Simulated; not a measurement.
# Si215As defect cell: single point and relaxing the atoms, part 2 of 2

The task, for Si215As defect cell: 2 runs in a chain (single point and relaxing the atoms).

DFT PBE, scalar-relativistic, plane waves, PAW. The steps go on from the part before.

## Step 2: Single point: Si215As defect cell, total moment held at 1 μB

Input file input.yaml:

```yaml
crystal:
  lattice:
    - [16.293, 0.0, 0.0]
    - [0.0, 16.293, 0.0]
    - [0.0, 0.0, 16.293]
  atoms:
    - { symbol: As, position: [0.0, 0.0, 0.0], spin: 1.0 }
    - { symbol: Si, position: [0.0, 0.16666667, 0.16666667] }
    - { symbol: Si, position: [0.16666667, 0.0, 0.16666667] }
    - { symbol: Si, position: [0.16666667, 0.16666667, 0.0] }
    - { symbol: Si, position: [0.08333333, 0.08333333, 0.08333333] }
    - { symbol: Si, position: [0.08333333, 0.25, 0.25] }
    - { symbol: Si, position: [0.25, 0.08333333, 0.25] }
    - { symbol: Si, position: [0.25, 0.25, 0.08333333] }
    - { symbol: Si, position: [0.0, 0.0, 0.33333333] }
    - { symbol: Si, position: [0.0, 0.16666667, 0.5] }
    - { symbol: Si, position: [0.16666667, 0.0, 0.5] }
    - { symbol: Si, position: [0.16666667, 0.16666667, 0.33333333] }
    - { symbol: Si, position: [0.08333333, 0.08333333, 0.41666667] }
    - { symbol: Si, position: [0.08333333, 0.25, 0.58333333] }
    - { symbol: Si, position: [0.25, 0.08333333, 0.58333333] }
    - { symbol: Si, position: [0.25, 0.25, 0.41666667] }
    - { symbol: Si, position: [0.0, 0.0, 0.66666667] }
    - { symbol: Si, position: [0.0, 0.16666667, 0.83333333] }
    - { symbol: Si, position: [0.16666667, 0.0, 0.83333333] }
    - { symbol: Si, position: [0.16666667, 0.16666667, 0.66666667] }
    - { symbol: Si, position: [0.08333333, 0.08333333, 0.75] }
    - { symbol: Si, position: [0.08333333, 0.25, 0.91666667] }
    - { symbol: Si, position: [0.25, 0.08333333, 0.91666667] }
    - { symbol: Si, position: [0.25, 0.25, 0.75] }
    - { symbol: Si, position: [0.0, 0.33333333, 0.0] }
    - { symbol: Si, position: [0.0, 0.5, 0.16666667] }
    - { symbol: Si, position: [0.16666667, 0.33333333, 0.16666667] }
    - { symbol: Si, position: [0.16666667, 0.5, 0.0] }
    - { symbol: Si, position: [0.08333333, 0.41666667, 0.08333333] }
    - { symbol: Si, position: [0.08333333, 0.58333333, 0.25] }
    - { symbol: Si, position: [0.25, 0.41666667, 0.25] }
    - { symbol: Si, position: [0.25, 0.58333333, 0.08333333] }
    - { symbol: Si, position: [0.0, 0.33333333, 0.33333333] }
    - { symbol: Si, position: [0.0, 0.5, 0.5] }
    - { symbol: Si, position: [0.16666667, 0.33333333, 0.5] }
    - { symbol: Si, position: [0.16666667, 0.5, 0.33333333] }
    - { symbol: Si, position: [0.08333333, 0.41666667, 0.41666667] }
    - { symbol: Si, position: [0.08333333, 0.58333333, 0.58333333] }
    - { symbol: Si, position: [0.25, 0.41666667, 0.58333333] }
    - { symbol: Si, position: [0.25, 0.58333333, 0.41666667] }
    - { symbol: Si, position: [0.0, 0.33333333, 0.66666667] }
    - { symbol: Si, position: [0.0, 0.5, 0.83333333] }
    - { symbol: Si, position: [0.16666667, 0.33333333, 0.83333333] }
    - { symbol: Si, position: [0.16666667, 0.5, 0.66666667] }
    - { symbol: Si, position: [0.08333333, 0.41666667, 0.75] }
    - { symbol: Si, position: [0.08333333, 0.58333333, 0.91666667] }
    - { symbol: Si, position: [0.25, 0.41666667, 0.91666667] }
    - { symbol: Si, position: [0.25, 0.58333333, 0.75] }
    - { symbol: Si, position: [0.0, 0.66666667, 0.0] }
    - { symbol: Si, position: [0.0, 0.83333333, 0.16666667] }
    - { symbol: Si, position: [0.16666667, 0.66666667, 0.16666667] }
    - { symbol: Si, position: [0.16666667, 0.83333333, 0.0] }
    - { symbol: Si, position: [0.08333333, 0.75, 0.08333333] }
    - { symbol: Si, position: [0.08333333, 0.91666667, 0.25] }
    - { symbol: Si, position: [0.25, 0.75, 0.25] }
    - { symbol: Si, position: [0.25, 0.91666667, 0.08333333] }
    - { symbol: Si, position: [0.0, 0.66666667, 0.33333333] }
    - { symbol: Si, position: [0.0, 0.83333333, 0.5] }
    - { symbol: Si, position: [0.16666667, 0.66666667, 0.5] }
    - { symbol: Si, position: [0.16666667, 0.83333333, 0.33333333] }
    - { symbol: Si, position: [0.08333333, 0.75, 0.41666667] }
    - { symbol: Si, position: [0.08333333, 0.91666667, 0.58333333] }
    - { symbol: Si, position: [0.25, 0.75, 0.58333333] }
    - { symbol: Si, position: [0.25, 0.91666667, 0.41666667] }
    - { symbol: Si, position: [0.0, 0.66666667, 0.66666667] }
    - { symbol: Si, position: [0.0, 0.83333333, 0.83333333] }
    - { symbol: Si, position: [0.16666667, 0.66666667, 0.83333333] }
    - { symbol: Si, position: [0.16666667, 0.83333333, 0.66666667] }
    - { symbol: Si, position: [0.08333333, 0.75, 0.75] }
    - { symbol: Si, position: [0.08333333, 0.91666667, 0.91666667] }
    - { symbol: Si, position: [0.25, 0.75, 0.91666667] }
    - { symbol: Si, position: [0.25, 0.91666667, 0.75] }
    - { symbol: Si, position: [0.33333333, 0.0, 0.0] }
    - { symbol: Si, position: [0.33333333, 0.16666667, 0.16666667] }
    - { symbol: Si, position: [0.5, 0.0, 0.16666667] }
    - { symbol: Si, position: [0.5, 0.16666667, 0.0] }
    - { symbol: Si, position: [0.41666667, 0.08333333, 0.08333333] }
    - { symbol: Si, position: [0.41666667, 0.25, 0.25] }
    - { symbol: Si, position: [0.58333333, 0.08333333, 0.25] }
    - { symbol: Si, position: [0.58333333, 0.25, 0.08333333] }
    - { symbol: Si, position: [0.33333333, 0.0, 0.33333333] }
    - { symbol: Si, position: [0.33333333, 0.16666667, 0.5] }
    - { symbol: Si, position: [0.5, 0.0, 0.5] }
    - { symbol: Si, position: [0.5, 0.16666667, 0.33333333] }
    - { symbol: Si, position: [0.41666667, 0.08333333, 0.41666667] }
    - { symbol: Si, position: [0.41666667, 0.25, 0.58333333] }
    - { symbol: Si, position: [0.58333333, 0.08333333, 0.58333333] }
    - { symbol: Si, position: [0.58333333, 0.25, 0.41666667] }
    - { symbol: Si, position: [0.33333333, 0.0, 0.66666667] }
    - { symbol: Si, position: [0.33333333, 0.16666667, 0.83333333] }
    - { symbol: Si, position: [0.5, 0.0, 0.83333333] }
    - { symbol: Si, position: [0.5, 0.16666667, 0.66666667] }
    - { symbol: Si, position: [0.41666667, 0.08333333, 0.75] }
    - { symbol: Si, position: [0.41666667, 0.25, 0.91666667] }
    - { symbol: Si, position: [0.58333333, 0.08333333, 0.91666667] }
    - { symbol: Si, position: [0.58333333, 0.25, 0.75] }
    - { symbol: Si, position: [0.33333333, 0.33333333, 0.0] }
    - { symbol: Si, position: [0.33333333, 0.5, 0.16666667] }
    - { symbol: Si, position: [0.5, 0.33333333, 0.16666667] }
    - { symbol: Si, position: [0.5, 0.5, 0.0] }
    - { symbol: Si, position: [0.41666667, 0.41666667, 0.08333333] }
    - { symbol: Si, position: [0.41666667, 0.58333333, 0.25] }
    - { symbol: Si, position: [0.58333333, 0.41666667, 0.25] }
    - { symbol: Si, position: [0.58333333, 0.58333333, 0.08333333] }
    - { symbol: Si, position: [0.33333333, 0.33333333, 0.33333333] }
    - { symbol: Si, position: [0.33333333, 0.5, 0.5] }
    - { symbol: Si, position: [0.5, 0.33333333, 0.5] }
    - { symbol: Si, position: [0.5, 0.5, 0.33333333] }
    - { symbol: Si, position: [0.41666667, 0.41666667, 0.41666667] }
    - { symbol: Si, position: [0.41666667, 0.58333333, 0.58333333] }
    - { symbol: Si, position: [0.58333333, 0.41666667, 0.58333333] }
    - { symbol: Si, position: [0.58333333, 0.58333333, 0.41666667] }
    - { symbol: Si, position: [0.33333333, 0.33333333, 0.66666667] }
    - { symbol: Si, position: [0.33333333, 0.5, 0.83333333] }
    - { symbol: Si, position: [0.5, 0.33333333, 0.83333333] }
    - { symbol: Si, position: [0.5, 0.5, 0.66666667] }
    - { symbol: Si, position: [0.41666667, 0.41666667, 0.75] }
    - { symbol: Si, position: [0.41666667, 0.58333333, 0.91666667] }
    - { symbol: Si, position: [0.58333333, 0.41666667, 0.91666667] }
    - { symbol: Si, position: [0.58333333, 0.58333333, 0.75] }
    - { symbol: Si, position: [0.33333333, 0.66666667, 0.0] }
    - { symbol: Si, position: [0.33333333, 0.83333333, 0.16666667] }
    - { symbol: Si, position: [0.5, 0.66666667, 0.16666667] }
    - { symbol: Si, position: [0.5, 0.83333333, 0.0] }
    - { symbol: Si, position: [0.41666667, 0.75, 0.08333333] }
    - { symbol: Si, position: [0.41666667, 0.91666667, 0.25] }
    - { symbol: Si, position: [0.58333333, 0.75, 0.25] }
    - { symbol: Si, position: [0.58333333, 0.91666667, 0.08333333] }
    - { symbol: Si, position: [0.33333333, 0.66666667, 0.33333333] }
    - { symbol: Si, position: [0.33333333, 0.83333333, 0.5] }
    - { symbol: Si, position: [0.5, 0.66666667, 0.5] }
    - { symbol: Si, position: [0.5, 0.83333333, 0.33333333] }
    - { symbol: Si, position: [0.41666667, 0.75, 0.41666667] }
    - { symbol: Si, position: [0.41666667, 0.91666667, 0.58333333] }
    - { symbol: Si, position: [0.58333333, 0.75, 0.58333333] }
    - { symbol: Si, position: [0.58333333, 0.91666667, 0.41666667] }
    - { symbol: Si, position: [0.33333333, 0.66666667, 0.66666667] }
    - { symbol: Si, position: [0.33333333, 0.83333333, 0.83333333] }
    - { symbol: Si, position: [0.5, 0.66666667, 0.83333333] }
    - { symbol: Si, position: [0.5, 0.83333333, 0.66666667] }
    - { symbol: Si, position: [0.41666667, 0.75, 0.75] }
    - { symbol: Si, position: [0.41666667, 0.91666667, 0.91666667] }
    - { symbol: Si, position: [0.58333333, 0.75, 0.91666667] }
    - { symbol: Si, position: [0.58333333, 0.91666667, 0.75] }
    - { symbol: Si, position: [0.66666667, 0.0, 0.0] }
    - { symbol: Si, position: [0.66666667, 0.16666667, 0.16666667] }
    - { symbol: Si, position: [0.83333333, 0.0, 0.16666667] }
    - { symbol: Si, position: [0.83333333, 0.16666667, 0.0] }
    - { symbol: Si, position: [0.75, 0.08333333, 0.08333333] }
    - { symbol: Si, position: [0.75, 0.25, 0.25] }
    - { symbol: Si, position: [0.91666667, 0.08333333, 0.25] }
    - { symbol: Si, position: [0.91666667, 0.25, 0.08333333] }
    - { symbol: Si, position: [0.66666667, 0.0, 0.33333333] }
    - { symbol: Si, position: [0.66666667, 0.16666667, 0.5] }
    - { symbol: Si, position: [0.83333333, 0.0, 0.5] }
    - { symbol: Si, position: [0.83333333, 0.16666667, 0.33333333] }
    - { symbol: Si, position: [0.75, 0.08333333, 0.41666667] }
    - { symbol: Si, position: [0.75, 0.25, 0.58333333] }
    - { symbol: Si, position: [0.91666667, 0.08333333, 0.58333333] }
    - { symbol: Si, position: [0.91666667, 0.25, 0.41666667] }
    - { symbol: Si, position: [0.66666667, 0.0, 0.66666667] }
    - { symbol: Si, position: [0.66666667, 0.16666667, 0.83333333] }
    - { symbol: Si, position: [0.83333333, 0.0, 0.83333333] }
    - { symbol: Si, position: [0.83333333, 0.16666667, 0.66666667] }
    - { symbol: Si, position: [0.75, 0.08333333, 0.75] }
    - { symbol: Si, position: [0.75, 0.25, 0.91666667] }
    - { symbol: Si, position: [0.91666667, 0.08333333, 0.91666667] }
    - { symbol: Si, position: [0.91666667, 0.25, 0.75] }
    - { symbol: Si, position: [0.66666667, 0.33333333, 0.0] }
    - { symbol: Si, position: [0.66666667, 0.5, 0.16666667] }
    - { symbol: Si, position: [0.83333333, 0.33333333, 0.16666667] }
    - { symbol: Si, position: [0.83333333, 0.5, 0.0] }
    - { symbol: Si, position: [0.75, 0.41666667, 0.08333333] }
    - { symbol: Si, position: [0.75, 0.58333333, 0.25] }
    - { symbol: Si, position: [0.91666667, 0.41666667, 0.25] }
    - { symbol: Si, position: [0.91666667, 0.58333333, 0.08333333] }
    - { symbol: Si, position: [0.66666667, 0.33333333, 0.33333333] }
    - { symbol: Si, position: [0.66666667, 0.5, 0.5] }
    - { symbol: Si, position: [0.83333333, 0.33333333, 0.5] }
    - { symbol: Si, position: [0.83333333, 0.5, 0.33333333] }
    - { symbol: Si, position: [0.75, 0.41666667, 0.41666667] }
    - { symbol: Si, position: [0.75, 0.58333333, 0.58333333] }
    - { symbol: Si, position: [0.91666667, 0.41666667, 0.58333333] }
    - { symbol: Si, position: [0.91666667, 0.58333333, 0.41666667] }
    - { symbol: Si, position: [0.66666667, 0.33333333, 0.66666667] }
    - { symbol: Si, position: [0.66666667, 0.5, 0.83333333] }
    - { symbol: Si, position: [0.83333333, 0.33333333, 0.83333333] }
    - { symbol: Si, position: [0.83333333, 0.5, 0.66666667] }
    - { symbol: Si, position: [0.75, 0.41666667, 0.75] }
    - { symbol: Si, position: [0.75, 0.58333333, 0.91666667] }
    - { symbol: Si, position: [0.91666667, 0.41666667, 0.91666667] }
    - { symbol: Si, position: [0.91666667, 0.58333333, 0.75] }
    - { symbol: Si, position: [0.66666667, 0.66666667, 0.0] }
    - { symbol: Si, position: [0.66666667, 0.83333333, 0.16666667] }
    - { symbol: Si, position: [0.83333333, 0.66666667, 0.16666667] }
    - { symbol: Si, position: [0.83333333, 0.83333333, 0.0] }
    - { symbol: Si, position: [0.75, 0.75, 0.08333333] }
    - { symbol: Si, position: [0.75, 0.91666667, 0.25] }
    - { symbol: Si, position: [0.91666667, 0.75, 0.25] }
    - { symbol: Si, position: [0.91666667, 0.91666667, 0.08333333] }
    - { symbol: Si, position: [0.66666667, 0.66666667, 0.33333333] }
    - { symbol: Si, position: [0.66666667, 0.83333333, 0.5] }
    - { symbol: Si, position: [0.83333333, 0.66666667, 0.5] }
    - { symbol: Si, position: [0.83333333, 0.83333333, 0.33333333] }
    - { symbol: Si, position: [0.75, 0.75, 0.41666667] }
    - { symbol: Si, position: [0.75, 0.91666667, 0.58333333] }
    - { symbol: Si, position: [0.91666667, 0.75, 0.58333333] }
    - { symbol: Si, position: [0.91666667, 0.91666667, 0.41666667] }
    - { symbol: Si, position: [0.66666667, 0.66666667, 0.66666667] }
    - { symbol: Si, position: [0.66666667, 0.83333333, 0.83333333] }
    - { symbol: Si, position: [0.83333333, 0.66666667, 0.83333333] }
    - { symbol: Si, position: [0.83333333, 0.83333333, 0.66666667] }
    - { symbol: Si, position: [0.75, 0.75, 0.75] }
    - { symbol: Si, position: [0.75, 0.91666667, 0.91666667] }
    - { symbol: Si, position: [0.91666667, 0.75, 0.91666667] }
    - { symbol: Si, position: [0.91666667, 0.91666667, 0.75] }
magnetization:
  spin_polarized: true
  initial_magnetization: 1
  spin_locking: { lock_magnetization: hard }
scf:
  occupations: { method: fixed }
output:
  forces: true
  stress: false
  eigenvalues: true
  efg: {}
kpoints:
  mp_grid: { grid: [1, 1, 1] }
hamiltonian:
  xc: pbe
```

Launch:

```sh
$ dft run input.yaml --threads 8 --pin off --max-ram 24576MiB --backend cpu --events-out ev --progress --plain --runs-dir out
```

Output (excerpt; [...] marks lines left out):

```text
Warning: RAYON_NUM_THREADS=8 ignored (pool sized by the plan → 8); use --threads N
[...]
Pseudopotentials: kind: paw
Pseudopotential: As, paw, valence charge 15, recommended cutoff 420 eV (normal), As.paw
Pseudopotential: Si, paw, valence charge 4, recommended cutoff 420 eV (normal), Si.paw
Functional definition: PBE
[...]
Crystal: 216 atoms, lattice volume = 4325.170 Å³
Basis set: ecut = 420 eV, 84727 PW (Γ), exchange–correlation on 240×240×240 points (8 copies of the dense FFT grid, shifted against one another)
Bands: 654, of which v1, the nominal top of the filled ones, is band 438 counted from 1 (437 counted from 0)
Symmetry: 24 space group operations
Space group: P-43m (ITA 215), of the structure as read, at distance tolerance 1.6e-4 Å
Magnetic group: BNS 215.70 (UNI 1572), of the structure as read, at distance tolerance 1.6e-4 Å
k-points: 1
[...]
Starting moments: Σ|m| = 1 μB on 1 of 216 sites
[...]
            electrostatic potential = -1358.555893 V   contact ρ = 12810.509547 e/Å³   contact ρ_s (e/Å³): all electrons +0.055410, valence +0.054957
[...]
            electrostatic potential = -1358.555893 V   contact ρ = 12810.509547 e/Å³   contact ρ_s (e/Å³): all electrons +0.055410, valence +0.054957
[...]
            electrostatic potential = -1358.555893 V   contact ρ = 12810.509547 e/Å³   contact ρ_s (e/Å³): all electrons +0.055410, valence +0.054957
[...]
            electrostatic potential = -1358.570526 V   contact ρ = 12810.515847 e/Å³   contact ρ_s (e/Å³): all electrons +0.063856, valence +0.063269
[...]
            electrostatic potential = -1358.520681 V   contact ρ = 12810.443901 e/Å³   contact ρ_s (e/Å³): all electrons -0.001221, valence -0.000902
[...]
            electrostatic potential = -1358.520681 V   contact ρ = 12810.443901 e/Å³   contact ρ_s (e/Å³): all electrons -0.001221, valence -0.000902
[...]
            electrostatic potential = -1358.520681 V   contact ρ = 12810.443901 e/Å³   contact ρ_s (e/Å³): all electrons -0.001221, valence -0.000902
--- Band table (eV) ---
[...]
```

Run time: 2.2 min. Hardware: 8 threads of Arm Neoverse V2, shared host; peak memory 12 GiB.

## Step 3: Relaxing the atoms

Edit input.yaml of step 2 so:

```diff
@@ -237 +237,4 @@
   xc: pbe
+relax:
+  f_tol: 0.01
+  max_steps: 60
```

Launch:

```sh
$ dft run input.yaml --threads 8 --pin off --max-ram 24576MiB --backend cpu --events-out ev --progress --plain --runs-dir out
```

Output (excerpt; [...] marks lines left out):

```text
Warning: RAYON_NUM_THREADS=8 ignored (pool sized by the plan → 8); use --threads N
[...]
Pseudopotentials: kind: paw
Pseudopotential: As, paw, valence charge 15, recommended cutoff 420 eV (normal), As.paw
Pseudopotential: Si, paw, valence charge 4, recommended cutoff 420 eV (normal), Si.paw
Functional definition: PBE
[...]
Crystal: 216 atoms, lattice volume = 4325.170 Å³
Basis set: ecut = 420 eV, 84727 PW (Γ), exchange–correlation on 240×240×240 points (8 copies of the dense FFT grid, shifted against one another)
Bands: 654, of which v1, the nominal top of the filled ones, is band 438 counted from 1 (437 counted from 0)
Symmetry: 24 space group operations
Space group: P-43m (ITA 215), of the structure as read, at distance tolerance 1.6e-4 Å
Magnetic group: BNS 215.70 (UNI 1572), of the structure as read, at distance tolerance 1.6e-4 Å
k-points: 1
[...]
Starting moments: Σ|m| = 1 μB on 1 of 216 sites
[...]
    - { symbol: Si, position: [0.7500317856470516, 0.7500317856470516, 0.4167279581948645] }
    - { symbol: Si, position: [0.7499800231721823, 0.9166771530275426, 0.5831950019364104] }
    - { symbol: Si, position: [0.9166771530275426, 0.7499800231721823, 0.5831950019364104] }
    - { symbol: Si, position: [0.9166331747268633, 0.9166331747268633, 0.4168749111836609] }
    - { symbol: Si, position: [0.666680278941338, 0.666680278941338, 0.666680278941338] }
    - { symbol: Si, position: [0.6664399054868233, 0.8332128021025215, 0.8332128021025215] }
    - { symbol: Si, position: [0.8332128021025215, 0.6664399054868233, 0.8332128021025215] }
    - { symbol: Si, position: [0.8332128021025215, 0.8332128021025215, 0.6664399054868233] }
    - { symbol: Si, position: [0.7500751222403019, 0.7500751222403019, 0.7500751222403019] }
    - { symbol: Si, position: [0.749576014998244, 0.9165278500875128, 0.9165278500875128] }
    - { symbol: Si, position: [0.9165278500875128, 0.749576014998244, 0.9165278500875128] }
    - { symbol: Si, position: [0.9165278500875128, 0.9165278500875128, 0.749576014998244] }
```

Wall time 8.3 min (8 threads of Arm Neoverse V2, shared host); peak memory 12 GiB.

Step by step:

```csv
step,E - E(step 1) (eV/cell),largest force component (eV/Å)
1,0.0000,0.5764
2,-0.1652,0.0920
3,-0.1725,0.0133
4,-0.1729,0.0010
```

Step 1 is the start.

## Step 4: Results

This closing draws on all 2 parts.

```
step  energy above the lowest (eV)  gap on the mesh (eV)  moment (μB/cell)  largest site moment (μB)     time
   2                         0.173                  0.05              1.00                      0.02  2.2 min
   3                         0.000                  0.05              1.00                      0.02  8.3 min
```

The magnetic state reached may not be the lowest one.
